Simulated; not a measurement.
# A single-point run on GaMo2

The system is GaMo2, a known structure type filled with other elements, at an estimated volume. Wanted, at the geometry given: gap or metal, charges, bonding, and the stress on the cell.

Computed, not measured: unnamed code, DFT, r2SCAN, no spin polarisation, plane waves, PAW.

## Step 1: The structure

Symmetry: P4_2/mnm, No. 136, tetragonal system. The conventional cell has a = 5.040 Å, b = 5.040 Å, c = 3.391 Å, α = 90.00°, β = 90.00°, γ = 90.00°. Mo (site symmetry m2m) is surrounded by 3 Ga at 2.18 to 2.19 Å. Ga (site symmetry mmm) has 6 Mo at 2.18 to 2.19 Å as nearest neighbours.

As a file:

```
Mo Ga
1.0
     5.04004    0.00000    0.00000
     0.00000    5.04004    0.00000
     0.00000    0.00000    3.39111
Mo Ga
4 2
Cartesian
  1.5407 1.5407 0.0000
  0.9793 4.0608 1.6956
  3.4993 3.4993 0.0000
  4.0608 0.9793 1.6956
  0.0000 0.0000 0.0000
  2.5200 2.5200 1.6956
```

The run starts from a saved solution of this cell (checkpoint.read), perhaps found on another mesh.

## Step 2: The calculation

Contents of input.yaml:

```yaml
crystal:
  lattice:
    - [5.04003547, 0.0, 0.0]
    - [0.0, 5.04003547, 0.0]
    - [0.0, 0.0, 3.39110593]
  atoms:
    - { symbol: Mo, position: [0.3057, 0.3057, 0.0] }
    - { symbol: Mo, position: [0.1943, 0.8057, 0.5] }
    - { symbol: Mo, position: [0.6943, 0.6943, 0.0] }
    - { symbol: Mo, position: [0.8057, 0.1943, 0.5] }
    - { symbol: Ga, position: [0.0, 0.0, 0.0] }
    - { symbol: Ga, position: [0.5, 0.5, 0.5] }
  symmetry: { tolerance: 0.0003 }
kpoints:
  mp_grid: { grid: [7, 7, 10], shift: [0, 0, 0] }
  band_path:
    path:
      - [0.0, 0.0, 0.0]
      - [0.0, 0.5, 0.0]
      - [0.5, 0.5, 0.0]
      - [0.0, 0.0, 0.0]
      - [0.0, 0.0, 0.5]
      - [0.0, 0.5, 0.5]
      - [0.5, 0.5, 0.5]
      - [0.0, 0.0, 0.5]
      - [0.0, 0.5, 0.0]
      - [0.0, 0.5, 0.5]
      - [0.5, 0.5, 0.0]
    npoints: 6
magnetization:
  spin_polarized: false
scf:
  occupations: { method: fermi_dirac }
  lower_state_search: "off"
  max_iter: 200
hamiltonian:
  pseudopotentials: { kind: paw }
  xc: r2scan
basis:
  ecutwfc: 500
  fft_grid_basis: typed
output:
  forces: true
  stress: true
  eigenvalues: true
  bader: true
  populations: true
  elf: true
  write_potential: true
  volumetric_format: npy
  dos:
    e_range: [-12, 8]
    de: 0.05
    projected: { site_lists: { Ga: [Ga], Mo: [Mo] } }
  write_density: true
checkpoint:
  read: saved_state
```

Launch:

```console
$ dft run input.yaml --threads 1 --pin off --max-ram 2560MiB --backend cpu --events-out ev --progress --plain --runs-dir out
```

Output, cut to the lines that bear on the results:

```text
Warning: RAYON_NUM_THREADS=1 ignored (pool sized by the plan → 1); use --threads N
[...]
Pseudopotentials: kind: paw
Pseudopotential: Mo, paw, valence charge 14, recommended cutoff 500 eV (meta_gga), Mo.paw
Pseudopotential: Ga, paw, valence charge 13, recommended cutoff 500 eV (meta_gga), Ga.paw
Functional definition: r2SCAN
[...]
Crystal: 6 atoms, lattice volume = 86.141 Å³
Basis set: ecut = 500 eV, 2177 PW (Γ), exchange–correlation on 160×160×100 points (64 copies of the dense FFT grid, shifted against one another)
Bands: 50, of which v1, the nominal top of the filled ones, is band 41 counted from 1 (40 counted from 0)
Symmetry: 16 space group operations
Space group: P42/mnm (ITA 136), of the structure as read, at distance tolerance 1.3e-3 Å
k-points: 60 of 490
[...]
SCF iter   1: F=-27437.241653 eV  HF=-27437.239314 eV  |F-HF|=2.34e-3  |Δ(HF+E_count)|=         —  Δρ=1.63e-3  dr2=9.04e-4  dr2_τ=1.81e-3  ethr=1.16e-6  ⟨swp⟩=2.5  Hψ=17020  notcnv=0
[...]
SCF iter   6: F=-27437.241985 eV  HF=-27437.241985 eV  |F-HF|=1.33e-8  |Δ(HF+E_count)|=   3.48e-7  Δρ=9.27e-6  dr2=7.85e-8  dr2_τ=1.87e-9  ethr=1.22e-10  ⟨swp⟩=6.7  Hψ=20828  notcnv=0
[...]
NSCF: frozen V_eff on 61 k-points
SCF converged after 6 iterations
Free energy (F): -27437.241985 eV
[...]
E sigma→0 (E₀):  -27437.169209 eV
Entropy (-TS):   -0.145553 eV (-24.259 meV/atom)
Fermi energy:    19.563580 eV
[...]
--- Forces (eV/Å), atoms counted from 1 ---
  atom   1  Mo    -1.61734470    -1.61734470     0.00000000
  atom   2  Mo     1.61734470    -1.61734470     0.00000000
  atom   3  Mo     1.61734470     1.61734470    -0.00000000
  atom   4  Mo    -1.61734470     1.61734470    -0.00000000
  atom   5  Ga     0.00000000    -0.00000000     0.00000000
  atom   6  Ga     0.00000000    -0.00000000    -0.00000000
[...]
--- Stress (GPa, compression-positive) ---
       69.667622       0.000000      -0.000000
        0.000000      69.667622      -0.000000
       -0.000000      -0.000000      83.401475
  P = ⅓ Tr σ = 74.2456 GPa (742.456 kbar)
--- Band table (eV; the first three rows and the last of 60) ---
[...]
--- Löwdin populations: 6 sites ---
  site symbol       q [e]
     0     Mo     13.7768
     1     Mo     13.7768
     2     Mo     13.7768
     3     Mo     13.7768
     4     Ga     13.3003
     5     Ga     13.3003
  spilling = 0.003564 (of n_electrons = 82.000000)
--- Bader charges: 6 sites ---
  site symbol  charge [e]  shift [e]
     0     Mo      0.3045     0.0059
     1     Mo      0.3045     0.0059
     2     Mo      0.3045     0.0059
     3     Mo      0.3045     0.0059
     4     Ga     -0.6091     0.0118
     5     Ga     -0.6091     0.0118
  estimated error of the sums over rays = 7.6e-4 e
```

It took 1.8 min on 1 thread of an x86-64 CPU, shared host; peak memory 0.71 GiB.

## Step 3: How far from equilibrium

Sizes of the largest forces and where they point against the nearest neighbour:

```
atom  force (eV/Å)  nearest  distance (Å)   direction
 Mo1         2.287      Ga5          2.18  towards it
 Mo4         2.287      Ga6          2.18  towards it
 Mo3         2.287      Ga5          2.18  towards it
 Mo2         2.287      Ga6          2.18  towards it
```

Principal stresses (compression positive): 69.67, 69.67, 83.40 GPa; their mean, the pressure, is 74.25 GPa.

## Step 4: Bands along the path

From bands.tsv, levels at the corners of the path, in eV from the Fermi level:

```
point  band 41  band 42  band 43  band 44  band 45  band 46
    Γ    -0.70    -0.42    -0.27     0.37     0.37     2.22
    X     0.18     0.18     0.42     0.42     0.77     0.77
    M    -0.20    -0.20     0.40     0.40     1.02     1.02
    Γ    -0.70    -0.42    -0.27     0.37     0.37     2.22
    Z     1.11     1.11     1.11     1.11     1.32     1.32
    R     0.79     0.79     1.42     1.42     1.68     1.68
    A    -0.94    -0.94     0.79     0.79     1.32     1.32
    Z     1.11     1.11     1.11     1.11     1.32     1.32
    X     0.18     0.18     0.42     0.42     0.77     0.77
    R     0.79     0.79     1.42     1.42     1.68     1.68
    M    -0.20    -0.20     0.40     0.40     1.02     1.02
```

The same bands between the corners:

```
distance (1/Å)  band 43  band 44
          0.00    -0.27     0.37
          0.21    -0.09     0.45
          0.42     0.30     0.60
          0.62     0.42     0.42
          0.83     0.35     0.35
          1.04     0.33     0.33
          1.25     0.40     0.40
          1.54     0.18     0.44
          1.83     0.12     0.48
          2.13    -0.27     0.37
          2.44     0.65     0.65
          2.75     0.98     0.98
          3.05     1.11     1.11
          3.26     1.08     1.08
          3.47     1.26     1.26
          3.68     1.42     1.42
          3.89     1.01     1.01
          4.09     0.83     0.83
          4.30     0.79     0.79
          4.60     0.83     1.02
          4.89     1.13     1.27
          5.18     1.11     1.11
          5.55     0.65     0.97
          5.93     0.27     0.43
          6.30     0.42     0.42
          6.61     0.44     0.44
          6.92     0.93     0.93
          7.23     1.42     1.42
          7.60     0.89     0.89
          7.97     0.78     0.78
          8.34     0.40     0.40
```

## Step 5: Total and projected density of states

States per cell by energy window, from dos.tsv and pdos.tsv (tetrahedra; eV from the Fermi level):

```
from    to  total  Ga s  Ga p  Mo s  Mo d
-8.0  -7.0   0.81  0.36  0.02  0.06  0.33
-7.0  -6.0   0.00  0.00  0.00  0.00  0.00
-6.0  -5.0   3.01  0.05  0.81  0.32  1.77
-5.0  -4.0   2.50  0.03  0.65  0.22  1.53
-4.0  -3.0   5.50  0.07  0.84  0.18  4.22
-3.0  -2.0   7.23  0.15  0.84  0.22  5.75
-2.0  -1.0   4.91  0.04  0.36  0.10  4.21
-1.0   0.0   2.67  0.01  0.09  0.02  2.49
 0.0   1.0   6.10  0.03  0.25  0.08  5.61
```

The bands computed are complete only to about 1.6 eV above the Fermi level.

## Step 6: How the electrons are shared

Gathered by element (positive charge: electrons given up):

```
element  atoms  Bader charge (e)  Bader volume (Å³)  Löwdin charge (e)
     Mo      4             +0.30               15.7              +0.22
     Ga      2             -0.61               11.7              -0.30
```

Löwdin charges rest on a small set of atomic orbitals that misses 0.4 % of the electrons, so they need not add up to the cell's charge and can differ from Bader's even in sign.

## Step 7: Fields in real space

Maps in the plane spanned by a and b at height 0.000 along c (axes of the input's cell), one cell: a runs left to right (15 points from zero), b bottom to top (15 points), 90° apart. Near the nuclei they are pseudo-fields.

Valence density. Ten steps from '0' (0.14 e/Å³) to '9' (52.00 e/Å³), finer at the low end (step k begins (100^(k/10) - 1)/99 of the way up):
```
752000000000125
221000000122112
100000001344311
000000002455420
000000002555420
000000001454310
000000001122100
000122110000000
001345410000000
002455520000000
002455420000000
111344310000000
221122100000012
752100000000025
972100000000127
```

ELF. Ten even steps from '0' (0.05) to '9' (1.00):
```
002343321011220
223443310133222
334433202677522
444323204745731
333333214734731
233222322677610
321001232244201
310244223210012
201677622322233
313743741233333
413754740232344
322577620233443
222233101334432
002211012334320
902343233234320
```

Atoms within 0.2 Å of the plane, in fractions of a and b: Mo at (0.31, 0.31), Mo at (0.69, 0.69), Ga at (0.00, 0.00).

Along short contacts, where the density is least:

```
contact  length (Å)  minimum at (fraction)  density (e/Å³)  ELF
Mo1–Ga5       2.179   deep in a PAW sphere               –    –
```

## Step 8: Results

```
                                                 quantity                 value
                                            largest force      2.287 eV/Å on Mo
                                                 pressure              74.2 GPa
           formation energy (elements from separate runs)          2.29 eV/atom
                                                character                 metal
density of states, mean within 0.25 eV of the Fermi level   4.6 per eV per cell
                                            Bader charges  Mo +0.30, Ga -0.61 e
```

**Reading.** Bands cross the Fermi level: a metal; within 0.25 eV of the Fermi level the density of states averages 4.6 per eV per cell, mostly Mo d (93 %). Forces reach 2.3 eV/Å, so the geometry is far from rest and the levels are not those of the relaxed cell. Mo loses most charge (+0.30 e on average) and Ga gains most (-0.61 e), against the order of Pauling's electronegativities. The atoms are not at rest: the largest force, 2.29 eV/Å, acts on Mo. Set against separate runs on the elements (Mo bcc, alpha-Ga (Cmce)), it forms at 2.29 eV per atom, so at this geometry it is not bound against them.

Keep in mind: atoms or cell far from equilibrium.
